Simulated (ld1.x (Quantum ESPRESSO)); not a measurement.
# Cm: generating and testing an ultrasoft potential, part 2 of 2

Do these settings give a usable potential? It is generated, then checked for transferability, scattering, ghosts and hardness.

ld1.x (Quantum ESPRESSO) 7.5; LDA (PW92), scalar-relativistic. The steps go on from the part before.

### 3 Testing the new file in other configurations

Cm.test.in

```
 &input
   title='Cm', zed=96., rel=1, dft='PW', iswitch=2,
   config='[Rn] 5f7 6d1 7s2 7p0'
 /
 &test
   file_pseudo='Cm.UPF', nconf=10,
   configts(1)='5f7 6s2 6p6 6d1 7s2 7p0',
   configts(2)='5f7 6s2 6p6 6d1 7s1 7p0',
   configts(3)='5f7 6s2 6p6 6d1 7s0 7p0',
   configts(4)='5f7 6s2 6p6 6d0 7s0 7p0',
   configts(5)='5f8 6s2 6p6 6d1 7s0 7p0',
   configts(6)='5f6 6s2 6p6 6d2 7s2 7p0',
   configts(7)='5f7 6s2 6p6 6d1.5 7s1.5 7p0',
   configts(8)='5f7 6s2 6p6 6d0 7s2 7p1',
   configts(9)='5f7 6s2 6p6 6d1 7s2 7p0', lsdts(9)=1,
   configts(10)='5f7 6s2 6p6 6d1 7s1 7p0', lsdts(10)=1
 /
```

Started as:

```sh
$ ld1.x < Cm.test.in > Cm.test.out
```

Cm.test.out, the pseudopotential blocks:

```text
     ---------------------- Testing the pseudopotential ----------------------

     Cm
     scalar relativistic calculation

     atomic number is 96.00   valence charge is 18.00
     dft =PW   lsd =0 sic =0 latt =0  beta=0.20 tr2=1.0E-14
     mesh =1295 r(mesh) = 100.54967 xmin = -7.00 dx = 0.01250

     n l     nl             e AE (Ry)        e PS (Ry)    De AE-PS (Ry)
     4 3     5F   1( 7.00)       -0.50877       -0.50871       -0.00006
     1 0     6S   1( 2.00)       -4.13670       -4.13665       -0.00004
     2 1     6P   1( 6.00)       -1.91858       -1.91855       -0.00003
     3 2     6D   1( 1.00)       -0.15998       -0.15997       -0.00001
     2 0     7S   1( 2.00)       -0.34579       -0.34578       -0.00001
     3 1     7P   1( 0.00)       -0.08682       -0.08682       -0.00000

     eps = 3.1E-15  iter =  6

     Etot =  -62420.739493 Ry,  -31210.369746 Ha, -849277.426047 eV
     Etotps =  -431.392317 Ry,    -215.696159 Ha,   -5869.391483 eV

     Ekin =     121.850723 Ry,      60.925362 Ha,    1657.863544 eV
     Encl =    -428.510270 Ry,    -214.255135 Ha,   -5830.179234 eV
     Ehrt =     173.137327 Ry,      86.568663 Ha,    2355.653339 eV
     Ecxc =    -267.378192 Ry,    -133.689096 Ha,   -3637.865623 eV
     (Ecc =    -237.833161 Ry,    -118.916580 Ha,   -3235.884998 eV)
     Epseu=     -30.491906 Ry,     -15.245953 Ha,    -414.863509 eV

     ---------------------- End of pseudopotential test ----------------------

     ---------------------- Testing the pseudopotential ----------------------

     Cm
     scalar relativistic calculation

     atomic number is 96.00   valence charge is 18.00
     dft =PW   lsd =0 sic =0 latt =0  beta=0.20 tr2=1.0E-14
     mesh =1295 r(mesh) = 100.54967 xmin = -7.00 dx = 0.01250

     n l     nl             e AE (Ry)        e PS (Ry)    De AE-PS (Ry)
     4 3     5F   1( 7.00)       -0.98632       -0.98749        0.00117
     1 0     6S   1( 2.00)       -4.61581       -4.61580       -0.00001
     2 1     6P   1( 6.00)       -2.39627       -2.39598       -0.00029
     3 2     6D   1( 1.00)       -0.59477       -0.59445       -0.00032
     2 0     7S   1( 1.00)       -0.74837       -0.74838        0.00002
     3 1     7P   1( 0.00)       -0.41354       -0.41339       -0.00015

     eps = 6.2E-15  iter = 11

     Etot =  -62420.197119 Ry,  -31210.098559 Ha, -849270.046678 eV
     Etotps =  -430.849617 Ry,    -215.424808 Ha,   -5862.007664 eV
     dEtot_ae =       0.542374 Ry
     dEtot_ps =       0.542701 Ry,   Delta E=      -0.000327 Ry

     Ekin =     121.706846 Ry,      60.853423 Ha,    1655.906001 eV
     Encl =    -419.879551 Ry,    -209.939775 Ha,   -5712.752318 eV
     Ehrt =     164.830880 Ry,      82.415440 Ha,    2242.638370 eV
     Ecxc =    -267.036778 Ry,    -133.518389 Ha,   -3633.220451 eV
     (Ecc =    -237.833161 Ry,    -118.916580 Ha,   -3235.884998 eV)
     Epseu=     -30.471014 Ry,     -15.235507 Ha,    -414.579266 eV

     ---------------------- End of pseudopotential test ----------------------

     ---------------------- Testing the pseudopotential ----------------------

     Cm
     scalar relativistic calculation

     atomic number is 96.00   valence charge is 18.00
     dft =PW   lsd =0 sic =0 latt =0  beta=0.20 tr2=1.0E-14
     mesh =1295 r(mesh) = 100.54967 xmin = -7.00 dx = 0.01250

     n l     nl             e AE (Ry)        e PS (Ry)    De AE-PS (Ry)
     4 3     5F   1( 7.00)       -1.53576       -1.53834        0.00258
     1 0     6S   1( 2.00)       -5.16790       -5.16775       -0.00015
     2 1     6P   1( 6.00)       -2.94396       -2.94329       -0.00067
     3 2     6D   1( 1.00)       -1.08722       -1.08655       -0.00067
     2 0     7S   1( 0.00)       -1.18715       -1.18729        0.00015
     3 1     7P   1( 0.00)       -0.77565       -0.77516       -0.00049

     eps = 4.1E-15  iter = 10

     Etot =  -62419.231350 Ry,  -31209.615675 Ha, -849256.906724 eV
     Etotps =  -429.883269 Ry,    -214.941634 Ha,   -5848.859836 eV
     dEtot_ae =       1.508142 Ry
     dEtot_ps =       1.509048 Ry,   Delta E=      -0.000906 Ry

     Ekin =     121.419804 Ry,      60.709902 Ha,    1652.000592 eV
     Encl =    -409.931337 Ry,    -204.965669 Ha,   -5577.399973 eV
     Ehrt =     155.769288 Ry,      77.884644 Ha,    2119.349127 eV
     Ecxc =    -266.660751 Ry,    -133.330376 Ha,   -3628.104348 eV
     (Ecc =    -237.833161 Ry,    -118.916580 Ha,   -3235.884998 eV)
     Epseu=     -30.480273 Ry,     -15.240136 Ha,    -414.705234 eV

     ---------------------- End of pseudopotential test ----------------------

     ---------------------- Testing the pseudopotential ----------------------

     Cm
     scalar relativistic calculation

     atomic number is 96.00   valence charge is 18.00
     dft =PW   lsd =0 sic =0 latt =0  beta=0.20 tr2=1.0E-14
     mesh =1295 r(mesh) = 100.54967 xmin = -7.00 dx = 0.01250

     n l     nl             e AE (Ry)        e PS (Ry)    De AE-PS (Ry)
     4 3     5F   1( 7.00)       -2.27498       -2.26649       -0.00850  !
     1 0     6S   1( 2.00)       -5.91348       -5.91058       -0.00290
     2 1     6P   1( 6.00)       -3.67016       -3.66887       -0.00129
     3 2     6D   1( 0.00)       -1.71617       -1.71848        0.00231
     2 0     7S   1( 0.00)       -1.71882       -1.71861       -0.00021
     3 1     7P   1( 0.00)       -1.21169       -1.21544        0.00375

     eps = 6.7E-15  iter = 10

     Etot =  -62417.835599 Ry,  -31208.917800 Ha, -849237.916567 eV
     Etotps =  -428.486107 Ry,    -214.243054 Ha,   -5829.850481 eV
     dEtot_ae =       2.903893 Ry
     dEtot_ps =       2.906210 Ry,   Delta E=      -0.002317 Ry

     Ekin =     121.166368 Ry,      60.583184 Ha,    1648.552418 eV
     Encl =    -396.677631 Ry,    -198.338816 Ha,   -5397.074120 eV
     Ehrt =     144.317100 Ry,      72.158550 Ha,    1963.534171 eV
     Ecxc =    -266.148197 Ry,    -133.074098 Ha,   -3621.130691 eV
     (Ecc =    -237.833161 Ry,    -118.916580 Ha,   -3235.884998 eV)
     Epseu=     -31.143747 Ry,     -15.571873 Ha,    -423.732259 eV

     ---------------------- End of pseudopotential test ----------------------

     ---------------------- Testing the pseudopotential ----------------------

     Cm
     scalar relativistic calculation

     atomic number is 96.00   valence charge is 18.00
     dft =PW   lsd =0 sic =0 latt =0  beta=0.20 tr2=1.0E-14
     mesh =1295 r(mesh) = 100.54967 xmin = -7.00 dx = 0.01250

     n l     nl             e AE (Ry)        e PS (Ry)    De AE-PS (Ry)
     4 3     5F   1( 8.00)       -0.63769       -0.63748       -0.00021
     1 0     6S   1( 2.00)       -4.28795       -4.29518        0.00723  !
     2 1     6P   1( 6.00)       -2.13090       -2.13217        0.00127
     3 2     6D   1( 1.00)       -0.45972       -0.46563        0.00592  !
     2 0     7S   1( 0.00)       -0.65553       -0.65401       -0.00152
     3 1     7P   1( 0.00)       -0.35929       -0.36120        0.00190

     eps = 3.1E-15  iter = 13

     Etot =  -62420.305921 Ry,  -31210.152960 Ha, -849271.526999 eV
     Etotps =  -430.955889 Ry,    -215.477945 Ha,   -5863.453580 eV
     dEtot_ae =       0.433572 Ry
     dEtot_ps =       0.436428 Ry,   Delta E=      -0.002856 Ry

     Ekin =     126.250956 Ry,      63.125478 Ha,    1717.731764 eV
     Encl =    -427.025311 Ry,    -213.512655 Ha,   -5809.975336 eV
     Ehrt =     169.962778 Ry,      84.981389 Ha,    2312.461395 eV
     Ecxc =    -267.867628 Ry,    -133.933814 Ha,   -3644.524743 eV
     (Ecc =    -237.833161 Ry,    -118.916580 Ha,   -3235.884998 eV)
     Epseu=     -32.276684 Ry,     -16.138342 Ha,    -439.146660 eV

     ---------------------- End of pseudopotential test ----------------------

     ---------------------- Testing the pseudopotential ----------------------

     Cm
     scalar relativistic calculation

     atomic number is 96.00   valence charge is 18.00
     dft =PW   lsd =0 sic =0 latt =0  beta=0.20 tr2=1.0E-14
     mesh =1295 r(mesh) = 100.54967 xmin = -7.00 dx = 0.01250

     n l     nl             e AE (Ry)        e PS (Ry)    De AE-PS (Ry)
     4 3     5F   1( 6.00)       -0.78823       -0.80066        0.01243  !
     1 0     6S   1( 2.00)       -4.37782       -4.37195       -0.00588  !
     2 1     6P   1( 6.00)       -2.09625       -2.09480       -0.00144
     3 2     6D   1( 2.00)       -0.22366       -0.21378       -0.00988  !
     2 0     7S   1( 2.00)       -0.37667       -0.37940        0.00273
     3 1     7P   1( 0.00)       -0.09336       -0.08984       -0.00352

     eps = 2.0E-15  iter = 15

     Etot =  -62420.279837 Ry,  -31210.139918 Ha, -849271.172110 eV
     Etotps =  -430.925838 Ry,    -215.462919 Ha,   -5863.044705 eV
     dEtot_ae =       0.459656 Ry
     dEtot_ps =       0.466480 Ry,   Delta E=      -0.006824 Ry

     Ekin =     116.561601 Ry,      58.280801 Ha,    1585.901379 eV
     Encl =    -422.452936 Ry,    -211.226468 Ha,   -5747.765005 eV
     Ehrt =     169.530905 Ry,      84.765452 Ha,    2306.585465 eV
     Ecxc =    -266.545668 Ry,    -133.272834 Ha,   -3626.538556 eV
     (Ecc =    -237.833161 Ry,    -118.916580 Ha,   -3235.884998 eV)
     Epseu=     -28.019740 Ry,     -14.009870 Ha,    -381.227989 eV

     ---------------------- End of pseudopotential test ----------------------

     ---------------------- Testing the pseudopotential ----------------------

     Cm
     scalar relativistic calculation

     atomic number is 96.00   valence charge is 18.00
     dft =PW   lsd =0 sic =0 latt =0  beta=0.20 tr2=1.0E-14
     mesh =1295 r(mesh) = 100.54967 xmin = -7.00 dx = 0.01250

     n l     nl             e AE (Ry)        e PS (Ry)    De AE-PS (Ry)
     4 3     5F   1( 7.00)       -0.47941       -0.48379        0.00439
     1 0     6S   1( 2.00)       -4.10583       -4.10673        0.00091
     2 1     6P   1( 6.00)       -1.89010       -1.89030        0.00020
     3 2     6D   1( 1.50)       -0.14494       -0.14418       -0.00076
     2 0     7S   1( 1.50)       -0.33606       -0.33634        0.00028
     3 1     7P   1( 0.00)       -0.08447       -0.08434       -0.00013

     eps = 5.2E-15  iter = 14

     Etot =  -62420.645341 Ry,  -31210.322671 Ha, -849276.145051 eV
     Etotps =  -431.297776 Ry,    -215.648888 Ha,   -5868.105190 eV
     dEtot_ae =       0.094152 Ry
     dEtot_ps =       0.094541 Ry,   Delta E=      -0.000389 Ry

     Ekin =     121.840549 Ry,      60.920274 Ha,    1657.725117 eV
     Encl =    -428.970975 Ry,    -214.485488 Ha,   -5836.447446 eV
     Ehrt =     173.598748 Ry,      86.799374 Ha,    2361.931286 eV
     Ecxc =    -267.380812 Ry,    -133.690406 Ha,   -3637.901280 eV
     (Ecc =    -237.833161 Ry,    -118.916580 Ha,   -3235.884998 eV)
     Epseu=     -30.385285 Ry,     -15.192643 Ha,    -413.412866 eV

     ---------------------- End of pseudopotential test ----------------------

     ---------------------- Testing the pseudopotential ----------------------

     Cm
     scalar relativistic calculation

     atomic number is 96.00   valence charge is 18.00
     dft =PW   lsd =0 sic =0 latt =0  beta=0.20 tr2=1.0E-14
     mesh =1295 r(mesh) = 100.54967 xmin = -7.00 dx = 0.01250

     n l     nl             e AE (Ry)        e PS (Ry)    De AE-PS (Ry)
     4 3     5F   1( 7.00)       -0.70400       -0.69880       -0.00520  !
     1 0     6S   1( 2.00)       -4.33672       -4.33440       -0.00232
     2 1     6P   1( 6.00)       -2.11029       -2.10933       -0.00096
     3 2     6D   1( 0.00)       -0.29350       -0.29462        0.00111
     2 0     7S   1( 2.00)       -0.44681       -0.44642       -0.00039
     3 1     7P   1( 1.00)       -0.14908       -0.14935        0.00027

     eps = 5.8E-15  iter =  9

     Etot =  -62420.632521 Ry,  -31210.316261 Ha, -849275.970626 eV
     Etotps =  -431.284962 Ry,    -215.642481 Ha,   -5867.930842 eV
     dEtot_ae =       0.106971 Ry
     dEtot_ps =       0.107355 Ry,   Delta E=      -0.000384 Ry

     Ekin =     122.519199 Ry,      61.259600 Ha,    1666.958627 eV
     Encl =    -425.055767 Ry,    -212.527883 Ha,   -5783.178322 eV
     Ehrt =     169.884820 Ry,      84.942410 Ha,    2311.400722 eV
     Ecxc =    -267.178179 Ry,    -133.589090 Ha,   -3635.144319 eV
     (Ecc =    -237.833161 Ry,    -118.916580 Ha,   -3235.884998 eV)
     Epseu=     -31.455035 Ry,     -15.727517 Ha,    -427.967550 eV

     ---------------------- End of pseudopotential test ----------------------
```

2 tests gave no usable energy difference; the test run stopped with "negative rho".

The tests as a table, with energies relative to 5f7 6s2 6p6 6d1 7s2 7p0.

| valence configuration | charge | ΔE all-electron (eV) | error AE − PS (meV) |
| --- | --- | --- | --- |
| 5f7 6s2 6p6 6d1 7s1 7p0 | +1 | 7.379 | -4.4 |
| 5f7 6s2 6p6 6d1 7s0 7p0 | +2 | 20.519 | -12 |
| 5f7 6s2 6p6 6d0 7s0 7p0 | +3 | 39.509 | -32 |
| 5f8 6s2 6p6 6d1 7s0 7p0 | +1 | 5.899 | -39 |
| 5f6 6s2 6p6 6d2 7s2 7p0 | 0 | 6.254 | -93 |
| 5f7 6s2 6p6 6d1.5 7s1.5 7p0 | 0 | 1.281 | -5.3 |
| 5f7 6s2 6p6 6d0 7s2 7p1 | 0 | 1.455 | -5.2 |

### 4 Scattering by logarithmic derivatives

Taken from the files of the generation run. The phase is arctan(r·u′/u) with u = r·R, unwrapped, with energies in Ry. A pole is an energy at which the radial function vanishes at the test radius. The pseudo phase is shifted by a multiple of π to meet the all-electron one at the reference energy. Levels narrower than the energy grid can be missing from the poles. Left out: p, d, where the overlap operator is not positive , so their phases aren't trusted. The last column is the largest difference on the grid between −1 and +1 Ry.

```tsv
channel	radius (bohr)	reference (Ry)	poles AE	poles PS	window around the reference with phases within 0.05 rad (Ry)	largest difference near zero (rad)
s	3.42	-0.35	-4.12, 1.05	-4.12, 1.04, 3.47	below 2.5	0.001
f	3.42	-0.51	-0.48, 2.80	-0.48, 2.80	the whole range	0.002
```

Phases (rad) along the scan:

```
E (Ry)    f AE    f PS    s AE     s PS
 -6.00   1.455   1.455   1.443    1.443
 -5.48   1.450   1.450   1.435    1.435
 -4.96   1.445   1.445   1.426    1.426
 -4.44   1.438   1.438   1.412    1.412
 -3.92   1.431   1.431  -1.725   -1.725
 -3.40   1.421   1.421  -1.747   -1.747
 -2.88   1.410   1.410  -1.769   -1.769
 -2.36   1.396   1.396  -1.800   -1.800
 -1.84   1.377   1.377  -1.849   -1.849
 -1.32   1.348   1.348  -1.944   -1.944
 -0.80   1.286   1.286  -2.223   -2.223
 -0.28  -1.814  -1.814  -3.640   -3.640
  0.24  -1.951  -1.951  -4.474   -4.475
  0.76  -2.252  -2.252  -4.658   -4.659
  1.28  -3.571  -3.571  -4.746   -4.749
  1.80  -4.419  -4.419  -4.814   -4.822
  2.32  -4.622  -4.622  -4.893   -4.921
  2.84  -4.719  -4.719  -5.032   -5.297
  3.36  -4.793  -4.793  -5.490   -7.757
  3.88  -4.881  -4.882  -7.069   -8.159
  4.40  -5.064  -5.064  -7.563   -9.844
  4.92  -6.035  -6.031  -7.700  -10.693
```

### 5 Plane-wave convergence, by spherical Bessel functions

A separate test, outside the generator: the pseudo-atom's Hamiltonian at the reference potential is diagonalised in spherical Bessel functions j_l(qr) that vanish at 20 bohr, with q² up to the cutoff.

No cutoffs are read. The overlap operator is not positive in p, d (lowest eigenvalue -0.031), so the test is not defined there. The ghost test is not conclusive.

### 6 Outcome

The summary covers parts 1 to 2.

| quantity | value |
| --- | --- |
| cutoffs | not determined |
| bound ghosts | not determined |
| largest test error (AE − PS) | -93 meV, for 5f6 6s2 6p6 6d2 7s2 7p0 (2 tests unsolved) |
| largest phase difference near zero energy, channels read | 0.002 rad |
| lowest eigenvalue of the overlap (Bessel basis) | -0.031 (d) |
| density cutoff estimated by the generator | 614 Ry |

**Reading.** The overlap operator is not positive definite in p, d, so a plane-wave run would break down once the basis is large enough. By total energies transferability is fair where solved: the largest error is 93 meV on 6.3 eV, for 5f6 6s2 6p6 6d2 7s2 7p0. The test run broke off, so later configurations gave nothing; the verdict rests on few tests. No cutoffs are read. Ghosts could not be judged. Near zero energy the phases of the channels with partial waves that could be evaluated agree within 0.002 rad. All of this concerns the isolated atom, not yet a solid.

Cost: the calculation behind this took 3.8 s of wall time on one thread of Arm Neoverse V1. The machine was shared with other jobs.
